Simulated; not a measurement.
# Sc3W: one candidate of a structure search, part 3 of 3

Aim: relax a trial structure of Sc3W and see where it ends.

DFT PBE, scalar-relativistic, plane waves, PAW. The steps go on from the part before.

## (5) Changed: hubbard.sites [{species: W, l: d, u_eff: 5.0}], hubbard.double_counting fll

input.yaml

```yaml
crystal:
  lattice:
    - [4.3625877141, 0.0, 0.0]
    - [0.0, 4.3625877141, 0.0]
    - [0.0, 0.0, 4.3595572633]
  atoms:
    - { symbol: Sc, position: [0.5, 0.5, 0.0] }
    - { symbol: Sc, position: [0.0, 0.5, 0.5] }
    - { symbol: Sc, position: [0.5, 0.0, 0.5] }
    - { symbol: W, position: [0.0, 0.0, 0.0] }
basis:
  ecutwfc: 420
kpoints:
  mp_grid: { grid: [10, 10, 12] }
hamiltonian:
  xc: pbe
  hubbard: { sites: [{ species: W, l: d, u_eff: 5.0 }], double_counting: fll }
scf:
  occupations: { method: gaussian, width: 0.1 }
output:
  forces: true
  eigenvalues: true
  stress: true
```

Run with:

```bash
dft run input.yaml --threads 1 --pin off --max-ram 2560MiB --backend cpu --events-out ev --progress --plain --runs-dir out
```

Log, shortened:

```text
Warning: RAYON_NUM_THREADS=1 ignored (pool sized by the plan → 1); use --threads N
Sc: projections on atomic orbitals take those of the free atom [Ne] 3s2 3p6 3d1 4s2, of charge +0.00 (hamiltonian.pseudopotentials.projection_atoms); the dataset's partial waves leave at most 3.7e-7 of an orbital's norm unspanned inside its sphere
[...]
  atom   1  Sc     0.00000000     0.00000000     0.00000000
  atom   2  Sc     0.00000000     0.00000000     0.00000000
  atom   3  Sc    -0.00000000    -0.00000000     0.00000000
  atom   4  W      0.00000000     0.00000000     0.00000000
[...]
--- Stress (GPa, compression-positive) ---
        3.190756       0.000000       0.000000
        0.000000       3.190756       0.000000
        0.000000       0.000000       3.236882
  P = ⅓ Tr σ = 3.2061 GPa (32.061 kbar)
--- Band table (eV; the first three rows and the last of 147) ---
[...]
Occupation matrices written to <dir>
```

Run time: 55 s. Hardware: 1 thread of Arm Neoverse N1, shared host; peak memory 0.84 GiB.

| run | ending | energy change | pressure (GPa) | gap (eV) | force (eV/Å) | cycles | time |
| --- | --- | --- | --- | --- | --- | --- | --- |
| step 4 | converged | 0 | 0.0 | 0.00 | 0.00 | - | 3.2 min |
| variant | converged | +1.43 eV/atom (U changed: no physical gain or loss) | 3.2 | 0.00 | 0.00 | 11 | 55 s |

Changing the Hubbard U moves the energy by +1.43 eV/atom, and the pressure goes from 0.0 to 3.2 GPa. The U term adds an energy of its own, so the shift says nothing about which run is better.

## (6) Outcome

What follows sums up all 3 parts. Changes of volume or cell count from the first structure of part 1.

| quantity | value |
| --- | --- |
| symmetry at the end (tolerance 0.05 Å) | space group Pm-3m (No. 221) |
| conventional cell | a = 4.362 Å, b = 4.362 Å, c = 4.362 Å, α = 90.00°, β = 90.00°, γ = 90.00° |
| volume | 20.74 Å³/atom |
| energy over the elements | +0.26 eV/atom |
| gap on the mesh | none (metal) |

**Reading.** The symmetry goes from space group P4/mmm (No. 123) to space group Pm-3m (No. 221) (read at 0.05 Å; 0.001 Å gives P4/mmm (No. 123)), and the volume per atom shrinks by 2.3 % from the first guess. With a positive formation energy it can't be a ground state. No finished test with a distortion of lower symmetry is shown, so the end may be a saddle point. Spin-orbit coupling is left out for W. Other magnetic orders were not searched.
